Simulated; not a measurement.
# MnRu: lattice vibrations

How does the lattice vibrate, and how do the modes shift with volume? Displacements sample a 2×2×2 mesh. Runs: cell and atoms relaxed (PAW); reference run (PAW); volume scaled by 0.970 (PAW); volume scaled by 1.030 (PAW); mode Grüneisen parameters (PAW).

Program: an electronic-structure code. Level of theory: DFT LDA, frozen-core PAW, scalar-relativistic unless said. These are calculated values, not measurements.

## (1) The structure to begin with

It takes space group P-6m2 (No. 187, hexagonal). The conventional cell has a = 2.625 Å, b = 2.625 Å, c = 4.066 Å, α = 90.00°, β = 90.00°, γ = 120.00°. Around Mn (site symmetry -6m2) lie 6 Ru at 2.54 Å and 6 Mn at 2.63 Å. Ru (site symmetry -6m2) has 6 Mn at 2.54 Å and 6 Ru at 2.63 Å as nearest neighbours.

As a file:

```xyz
2
Lattice="2.6252 0.0000 0.0000 -1.3126 2.2735 0.0000 0.0000 0.0000 4.0655" Properties=species:S:1:pos:R:3 pbc="T T T"
Mn    1.3126    0.7578    2.0328
Ru    0.0000    1.5157    0.0000
```

Cartesian axes are those of the input's lattice vectors. The structure comes from a database and needn't be the usual phase.

## (2) Cell and atoms relaxed, PAW

The input, input.yaml:

```yaml
crystal:
  lattice:
    - [2.6252191426, 0.0, 0.0]
    - [-1.3126095713, 2.273506468, 0.0]
    - [0.0, 0.0, 4.06550715]
  atoms:
    - { symbol: Mn, position: [0.666666666667, 0.333333333333, 0.5] }
    - { symbol: Ru, position: [0.333333333333, 0.666666666667, 0.0] }
kpoints:
  mp_grid: { grid: [12, 12, 8] }
scf:
  occupations: { method: fermi_dirac, width: 0.05 }
hamiltonian:
  xc: lda
  pseudopotentials: { kind: paw }
relax:
  f_tol: 0.002
  max_steps: 80
  cell: {}
output:
  forces: true
  stress: true
```

On the command line:

```bash
> dft run input.yaml --threads 2 --pin off --max-ram 6144MiB --backend cpu --events-out ev --progress --plain --runs-dir out
```

## (3) Reference run, PAW

The input, input.yaml:

```yaml
crystal:
  lattice:
    - [2.59314402584, 0.0, 0.0]
    - [-1.29657201292, 2.24572860205, 0.0]
    - [0.0, 0.0, 4.02199743681]
  atoms:
    - { symbol: Mn, position: [0.666666666667, 0.333333333333, 0.5] }
    - { symbol: Ru, position: [0.333333333333, 0.666666666667, 0.0] }
kpoints:
  mp_grid: { grid: [12, 12, 8] }
scf:
  occupations: { method: fermi_dirac, width: 0.05 }
hamiltonian:
  xc: lda
  pseudopotentials: { kind: paw }
phonons:
  qmesh: [2, 2, 2]
  qpath:
    path:
      - [0.0, 0.0, 0.0]
      - [0.5, 0.0, 0.0]
      - [0.3333333333, 0.3333333333, 0.0]
      - [0.0, 0.0, 0.0]
      - [0.0, 0.0, 0.5]
      - [0.5, 0.0, 0.5]
      - [0.3333333333, 0.3333333333, 0.5]
      - [0.0, 0.0, 0.5]
      - [0.5, 0.0, 0.5]
    npoints: 6
  temperatures: { t_min: 0, t_max: 1000, t_step: 100 }
```

## (4) Volume scaled by 0.970, PAW

Edit input.yaml of step 3 so:

```diff
@@ -2,5 +2,5 @@
   lattice:
-    - [2.59314402584, 0.0, 0.0]
-    - [-1.29657201292, 2.24572860205, 0.0]
-    - [0.0, 0.0, 4.02199743681]
+    - [2.56694886089, 0.0, 0.0]
+    - [-1.28347443045, 2.22304292375, 0.0]
+    - [0.0, 0.0, 3.98136842228]
   atoms:
```

## (5) Volume scaled by 1.030, PAW

Edit input.yaml of step 4 so:

```diff
@@ -2,5 +2,5 @@
   lattice:
-    - [2.56694886089, 0.0, 0.0]
-    - [-1.28347443045, 2.22304292375, 0.0]
-    - [0.0, 0.0, 3.98136842228]
+    - [2.61882038903, 0.0, 0.0]
+    - [-1.30941019451, 2.26796498485, 0.0]
+    - [0.0, 0.0, 4.06182178358]
   atoms:
```

(Steps that only read results are left out.)

What does the calculation give? Wanted: highest mode on the mesh, without the LO shift; optical modes at Γ.

The runs gave:

```
                                            quantity                      value
highest mode on the mesh, without the LO shift (PAW)                   318 cm⁻¹
                                  optical modes at Γ  195 (E'), 258 (A2'') cm⁻¹
             mean Grüneisen parameter at 300 K (PAW)                       2.14
```

What this shows: No mode on the mesh is unstable; the highest lies at 318 cm⁻¹ by PAW. Weighted by heat capacity at 300 K the mean Grüneisen parameter of the sampled modes is 2.14, which points to expansion on heating. Each set of modes is computed in the harmonic approximation. Cautions: no spin polarisation, a magnetic state may lie lower; responses of metals move with mesh and smearing.

Wall times, where recorded: LDA relaxation (2 atoms), 7.3 s; LDA phonon run (3 runs), 3.1 to 3.4 min each. They ran on 2 threads of Arm Neoverse V2. Each time covers all that its run computed. The hosts were shared, so the times are rough. The program was a development build.
